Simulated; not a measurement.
Predict the output of the script below (the DFT code, driven from Python).

`ch8osisn_opt.py`:
```python
"""Minimum-energy structure of CH8OSiSn."""

import logging
import sys

import dft
import numpy as np

logging.basicConfig(stream=sys.stdout, format="%(name)s: %(message)s")
log = logging.getLogger("ch8osisn")
log.setLevel(logging.INFO)

GEOMETRY = """
Si   -1.61060    0.97060    0.20790
O    -1.21120   -0.66070    0.15570
C     0.04550   -0.82260    0.69570
Sn    1.67550   -0.54920   -0.79440
H    -2.99750    1.16050   -0.40590
H    -1.68960    1.50960    1.58560
H    -0.68120    1.82270   -0.58030
H     0.31470   -0.16370    1.59170
H     0.16840   -1.85550    1.10390
H     3.15530   -1.01860   -0.10030
H     1.22340   -1.57200   -2.14940
H     1.68420    1.12360   -1.27630
"""

mol = dft.Crystal.molecule()
for line in GEOMETRY.strip().splitlines():
    symbol, *xyz = line.split()
    mol = mol.atom(symbol, [float(v) for v in xyz])

job = mol.calculation()
job = job.basis(gaussian="def2-SVP").functional("b3lyp")
symbols = [site.symbol for site in mol.cartesian_sites]
start = np.array([site.position_ang for site in mol.cartesian_sites], dtype=float)
def progress(event):
    if event["event"] == "relax_step":
        row = event["data"]
        log.info(f"step {row['step']:3d}  E = {row['lagrangian_ev']:.6f} eV  max force {row['allowed_force_max_ev_ang']:.4f} eV/A")


data = job.relax(force_tolerance=0.01, max_steps=100).session().plan().execute(on_event=progress).report
end = np.array(data["positions_ang"])

log.info(f"E = {data['free_energy_ev']:.6f} eV = {data['free_energy_ev'] / 27.211386246:.7f} Ha")
print("converged:", data["converged"], " doubts:", data["published_state_doubts"] or "none")

log.info("bond        before    after (A)")
for i, j in [(0, 1), (0, 4), (0, 5), (0, 6), (1, 2), (2, 3), (2, 7), (2, 8), (3, 9), (3, 10), (3, 11)]:
    d0, d1 = (np.linalg.norm(xyz[i] - xyz[j]) for xyz in (start, end))
    print(f"{symbols[i]}{i}-{symbols[j]}{j}".ljust(10), f"{d0:8.4f} {d1:8.4f}")
for i, j, k in [(1, 0, 4), (1, 0, 5), (1, 0, 6), (4, 0, 5), (4, 0, 6), (5, 0, 6), (0, 1, 2), (1, 2, 3)]:
    u, v = end[i] - end[j], end[k] - end[j]
    log.info(f"angle {symbols[i]}{i}-{symbols[j]}{j}-{symbols[k]}{k}: {np.degrees(np.arccos(np.clip(u @ v / np.linalg.norm(u) / np.linalg.norm(v), -1, 1))):.2f} deg")
```

```console
$ python ch8osisn_opt.py
ch8osisn: step   1  E = -16920.257497 eV  max force 2.2640 eV/A
ch8osisn: step   2  E = -16920.479738 eV  max force 0.7860 eV/A
ch8osisn: step   3  E = -16920.537163 eV  max force 0.3517 eV/A
ch8osisn: step   4  E = -16920.579227 eV  max force 0.3101 eV/A
ch8osisn: step   5  E = -16920.586253 eV  max force 0.1670 eV/A
ch8osisn: step   6  E = -16920.587663 eV  max force 0.0881 eV/A
ch8osisn: step   7  E = -16920.589721 eV  max force 0.0635 eV/A
ch8osisn: step   8  E = -16920.590172 eV  max force 0.0109 eV/A
ch8osisn: step   9  E = -16920.590423 eV  max force 0.0345 eV/A
ch8osisn: step  10  E = -16920.590553 eV  max force 0.0344 eV/A
ch8osisn: step  11  E = -16920.590700 eV  max force 0.0265 eV/A
ch8osisn: step  12  E = -16920.590854 eV  max force 0.0314 eV/A
ch8osisn: step  13  E = -16920.590988 eV  max force 0.0467 eV/A
ch8osisn: step  14  E = -16920.590907 eV  max force 0.0569 eV/A
ch8osisn: step  15  E = -16920.591175 eV  max force 0.0325 eV/A
ch8osisn: step  16  E = -16920.591276 eV  max force 0.0163 eV/A
ch8osisn: step  17  E = -16920.591371 eV  max force 0.0146 eV/A
ch8osisn: step  18  E = -16920.591432 eV  max force 0.0129 eV/A
ch8osisn: step  19  E = -16920.591451 eV  max force 0.0086 eV/A
ch8osisn: step  20  E = -16920.591464 eV  max force 0.0060 eV/A
ch8osisn: E = -16920.591781 eV = -621.8202788 Ha
converged: True  doubts: none
ch8osisn: bond        before    after (A)
Si0-O1       1.6803   1.6700
Si0-H4       1.5285   1.4848
Si0-H5       1.4815   1.4954
Si0-H6       1.4870   1.4950
O1-C2        1.3774   1.4138
C2-Sn3       2.2253   2.2061
C2-H7        1.1443   1.1062
C2-H8        1.1174   1.1025
Sn3-H9       1.7006   1.7251
Sn3-H10      1.7569   1.7199
Sn3-H11      1.7409   1.7212
ch8osisn: angle O1-Si0-H4: 106.32 deg
ch8osisn: angle O1-Si0-H5: 110.57 deg
ch8osisn: angle O1-Si0-H6: 111.50 deg
ch8osisn: angle H4-Si0-H5: 110.46 deg
ch8osisn: angle H4-Si0-H6: 109.92 deg
ch8osisn: angle H5-Si0-H6: 108.08 deg
ch8osisn: angle Si0-O1-C2: 126.15 deg
ch8osisn: angle O1-C2-Sn3: 111.01 deg
```

Reading the output:
- Total energies depend on the basis set; only differences at equal settings carry meaning.
- The end point is the stationary point reached from this start; no frequency run checks that it is a minimum, and the basis set is modest.
- def2 sets replace the cores of elements past krypton by effective core potentials.
- b3lyp holds the VWN-RPA fit, as in Gaussian; the form of ORCA and Turbomole is b3lyp5.
- Wall time of the script: 79 s on 1 thread of Intel(R) Xeon(R) 6975P-C (Granite Rapids) (shared host), peak memory 0.35 GiB.

(Lines on the test bed's own set-up are left out of the output.)
